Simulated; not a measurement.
SiTe:

```
CELL_PARAMETERS angstrom
3.71434 0.00000 0.00000
-1.85717 3.21671 0.00000
0.00000 0.00000 4.97637
ATOMIC_POSITIONS crystal
Si 0.00000 0.00000 0.50000
Te 0.00000 0.00000 0.00000
```

The cell was built by a generator and needn't be a form met in nature.

```yaml
Program: an electronic-structure code
Task: relaxation of cell and atoms
Functional: PBEsol
Dispersion: D3(BJ)
Potentials_or_basis: built-in PAW
Cutoff: "420 eV (not typed: the program's choice for these potentials)"
k_mesh: 8 × 8 × 6
Occupations: fermi-dirac, width 0.05 eV
Spin: no spin polarisation
```

At the start: volume 29.73 Å³/atom.

Task: Where does the relaxation end?

Result: It ends after 9 steps and the volume is 22.30 Å³/atom (-25.0 %); space group P6/mmm (No. 191, to 0.05 Å).

Step by step:
```tsv
step	energy change (eV)	largest force (eV/Å)	volume (Å³)
1	0.0000	0.0000	59.46
2	-0.2813	0.0000	54.31
3	-0.6943	0.0000	49.88
4	-1.1240	0.0000	46.39
5	-1.1667	0.0000	45.69
6	-1.1734	0.0000	44.96
7	-1.1742	0.0000	44.58
8	-1.1743	0.0000	44.61
9	-1.1735	0.0000	44.61
```

Final structure:
```
Si Te
1.0
     3.08476    0.00000    0.00000
    -1.54238    2.67148    0.00000
     0.00000    0.00000    5.41304
Si Te
1 1
Direct
  0.00000 0.00000 0.50000
  0.00000 0.00000 0.00000
```

Caveat: the volume moved by over 15 %; the plane-wave basis is chosen anew once the cell has moved, so the energies of steps on either side of that aren't comparable; the PAW data sets come from PBE, with cores solved anew for the run's functional, which leaves a small shift of forces and pressure.

The PBEsol+D3(BJ) cell relaxation behind this (2 atoms in its input) took 36 s on 2 threads of Intel Xeon at 2.5 GHz (Skylake/Cascade Lake), with a peak memory of 0.38 GiB. The command was `dft run input.yaml --threads 2 --pin off --max-ram 5632MiB --backend cpu --events-out ev --progress --plain --runs-dir out`. The host was shared, so the time is rough. The program was a development build.
